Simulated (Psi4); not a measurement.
**wB97X-V/def2-TZVP (density fitting) run of C3F6 (hexafluoropropylene)**

Aim: the vertical ionisation energy of C3F6 (hexafluoropropylene) at wB97X-V/def2-TZVP (density fitting), from 2 runs. 

Program for the calculation: Psi4 1.11.

### Step 1. The system as given

The species is C3F6 (9 atoms), meant as a singlet with charge 0. As SMILES, `FC(F)=C(F)C(F)(F)F`. The coordinates come from a PBE0-D4/def2-TZVP relaxation.

Bond lengths: F1–C2 1.301 Å, C2–F3 1.303 Å, C2–C4 1.326 Å, C4–F5 1.331 Å, C4–C6 1.496 Å, C6–F7 1.336 Å, C6–F8 1.336 Å, C6–F9 1.328 Å. Some angles: F1–C2–F3 112.0°, F1–C2–C4 125.6°, F3–C2–C4 122.4°, C2–C4–F5 119.2°, C2–C4–C6 127.4°, F5–C4–C6 113.4°, C4–C6–F7 110.5°, C4–C6–F8 110.5°, C4–C6–F9 111.9°, F7–C6–F8 107.1°.

### Step 2. A single-point energy at wB97X-V/def2-TZVP (density fitting)

calc.py reads:

```python
import psi4

psi4.set_memory('2200 MB')
psi4.set_num_threads(1)
psi4.set_output_file('output.dat', False)

m = psi4.geometry("""
F      2.023520    -0.271130     0.593250
C      1.311770    -0.079850    -0.478440
F      2.048190    -0.035240    -1.552840
C     -0.006940     0.057990    -0.514960
F     -0.607110     0.248910    -1.687470
C     -0.955770     0.025720     0.641250
F     -1.850240    -0.954150     0.485310
F     -1.637730     1.171760     0.718770
F     -0.325700    -0.164010     1.795120
symmetry c1
""")

psi4.set_options({
    'basis': 'def2-TZVP',
    'reference': 'rks',
    'puream': True,
    'e_convergence': 1e-09,
    'd_convergence': 1e-08,
    'scf_type': 'df',
    'dft_radial_points': 99,
    'dft_spherical_points': 590,
})

e = psi4.energy("wb97x-v", molecule=m)
print(f'total energy {e:.8f} hartree = {e * 27.211386:.5f} eV')
```

Run with:

```bash
$ python calc.py
```

output.dat:

```text
[...]
  Running in c1 symmetry.
[...]
  Nuclear repulsion =  512.614789638362709
[...]
  Multiplicity = 1
[...]
  Nalpha       = 36
  Nbeta        = 36
[...]
    Number of basis functions: 279
[...]
   @DF-RKS iter   1:  -713.28318987649436   -2.47146e-01   2.29100e-03 DIIS/ADIIS
[...]
   @DF-RKS iter  13:  -713.41581704465705   -4.77485e-12   1.93366e-09 DIIS
[...]
    Orbital Energies [Eh]
    ---------------------
    Doubly Occupied:
       1A    -24.840955     2A    -24.838967     3A    -24.818048
       4A    -24.812075     5A    -24.810439     6A    -24.810429
       7A    -10.552176     8A    -10.485603     9A    -10.399848
      10A     -1.476944    11A     -1.469570    12A     -1.410279
      13A     -1.398918    14A     -1.383011    15A     -1.376817
      16A     -0.978580    17A     -0.875874    18A     -0.803583
      19A     -0.765096    20A     -0.751214    21A     -0.737663
      22A     -0.726707    23A     -0.697841    24A     -0.693339
      25A     -0.625220    26A     -0.610678    27A     -0.607337
      28A     -0.603779    29A     -0.600939    30A     -0.595324
      31A     -0.585428    32A     -0.563656    33A     -0.561097
      34A     -0.544830    35A     -0.515683    36A     -0.392196
[...]
  @DF-RKS Final Energy:  -713.41581704465705
   => Energetics <=
    Nuclear Repulsion Energy =            512.6147896383627085
    One-Electron Energy =               -2008.3260216607375241
    Two-Electron Energy =                 838.8599641993444038
    DFT Exchange-Correlation Energy =     -56.8556263708131695
    Empirical Dispersion Energy =           0.0000000000000000
    VV10 Nonlocal Energy =                  0.2910771491865607
    Total Energy =                       -713.4158170446570466
[...]
 Multipole Moments:
 ------------------------------------------------------------------------------------
     Multipole            Electronic (a.u.)      Nuclear  (a.u.)        Total (a.u.)
 ------------------------------------------------------------------------------------
 L = 1.  Multiply by 2.5417464519 to convert [e a0] to [Debye]
 Dipole X            :          0.1939656            0.2371042            0.4310698
 Dipole Y            :         -0.0396529            0.0026219           -0.0370310
 Dipole Z            :          0.1800546           -0.2391986           -0.0591441
 Magnitude           :                                                    0.4366812
[...]
```

The script printed:

```text
total energy -713.41581704 hartree = -19413.03318 eV
```

Run time: 3 min. Hardware: 1 thread of Intel Xeon Platinum 8488C (Sapphire Rapids), shared host; peak memory 1.8 GiB.

### Step 3. The doublet cation, same level

job.inp reads:

```
memory 2200 MB

molecule {
  1 2
  F      2.023520    -0.271130     0.593250
  C      1.311770    -0.079850    -0.478440
  F      2.048190    -0.035240    -1.552840
  C     -0.006940     0.057990    -0.514960
  F     -0.607110     0.248910    -1.687470
  C     -0.955770     0.025720     0.641250
  F     -1.850240    -0.954150     0.485310
  F     -1.637730     1.171760     0.718770
  F     -0.325700    -0.164010     1.795120
  units angstrom
  symmetry c1
  no_reorient
  no_com
}

set basis def2-TZVP
set reference uks
set puream true
set e_convergence 1e-09
set d_convergence 1e-08
set scf_type df
set dft_radial_points 99
set dft_spherical_points 590
set maxiter 100

energy_value, wavefunction = energy("wb97x-v", return_wfn=True)
```

Run with:

```bash
$ psi4 -i job.inp -o job.out -n 1
```

job.out:

```text
[...]
  Running in c1 symmetry.
[...]
  Nuclear repulsion =  512.614789638362709
[...]
  Multiplicity = 2
[...]
  Nalpha       = 36
  Nbeta        = 35
[...]
    Number of basis functions: 279
[...]
   @DF-UKS iter   1:  -712.87785853639969    1.58186e-01   2.27123e-03 DIIS/ADIIS
[...]
   @DF-UKS iter  15:  -713.01886624407905   -1.62572e-11   4.30778e-09 DIIS
[...]
   @S^2 Observed:                7.522475330E-01
[...]
    Orbital Energies [Eh]
    ---------------------
    Alpha Occupied:
       1A    -25.122217     2A    -25.118632     3A    -25.110681
       4A    -25.017112     5A    -25.010368     6A    -25.010349
       7A    -10.812018     8A    -10.773227     9A    -10.734421
      10A     -1.745116    11A     -1.694240    12A     -1.679237
      13A     -1.669267    14A     -1.581669    15A     -1.574093
      16A     -1.291544    17A     -1.128638    18A     -1.058760
      19A     -1.018354    20A     -1.000910    21A     -0.984294
      22A     -0.960085    23A     -0.934407    24A     -0.929850
      25A     -0.902929    26A     -0.876514    27A     -0.872241
      28A     -0.853101    29A     -0.842663    30A     -0.800056
      31A     -0.799844    32A     -0.761778    33A     -0.761025
      34A     -0.751124    35A     -0.737380    36A     -0.702533
[...]
  @DF-UKS Final Energy:  -713.01886624407905
   => Energetics <=
    Nuclear Repulsion Energy =            512.6147896383627085
    One-Electron Energy =               -1990.7861469743625094
    Two-Electron Energy =                 821.4744210299174938
    DFT Exchange-Correlation Energy =     -56.6106876406086172
    Empirical Dispersion Energy =           0.0000000000000000
    VV10 Nonlocal Energy =                  0.2887577026118099
    Total Energy =                       -713.0188662440790495
  UHF NO Occupations:
  HONO-2 :   34  A 1.9997306
  HONO-1 :   35  A 1.9996339
[...]
 Multipole Moments:
 ------------------------------------------------------------------------------------
     Multipole            Electronic (a.u.)      Nuclear  (a.u.)        Total (a.u.)
 ------------------------------------------------------------------------------------
 L = 1.  Multiply by 2.5417464519 to convert [e a0] to [Debye]
 Dipole X            :          3.2577762           -1.9790535            1.2787227
 Dipole Y            :         -0.0125769           -0.0218830           -0.0344600
 Dipole Z            :         -2.8524791            1.9962311           -0.8562480
 Magnitude           :                                                    1.5393115
[...]
```

It took 4.1 min on 1 thread of Intel Xeon Platinum 8488C (Sapphire Rapids), shared host; peak memory 1.8 GiB.

### Step 4. Results

Level: wB97X-V/def2-TZVP (density fitting).

| quantity | value |
| --- | --- |
| singlet C3F6: total energy | -713.41582 Eh |
| singlet C3F6: dipole moment | 1.11 D |
| singlet C3F6: HOMO energy | -10.67 eV |
| singlet C3F6: LUMO energy | 1.93 eV |
| singlet C3F6: HOMO–LUMO gap | 12.60 eV |
| doublet cation: total energy | -713.01887 Eh |
| doublet cation: HOMO energy (highest over α and β) | -19.12 eV |
| doublet cation: LUMO energy (lowest over α and β) | -10.93 eV |
| doublet cation: ⟨S²⟩ | 0.752 |
| vertical ionisation energy (to the doublet cation) | 10.802 eV |

**Reading.** The vertical ionisation energy comes to 10.80 eV (1042 kJ/mol). −ε(HOMO) before ionisation, 10.67 eV, is 0.13 eV below this ionisation energy.
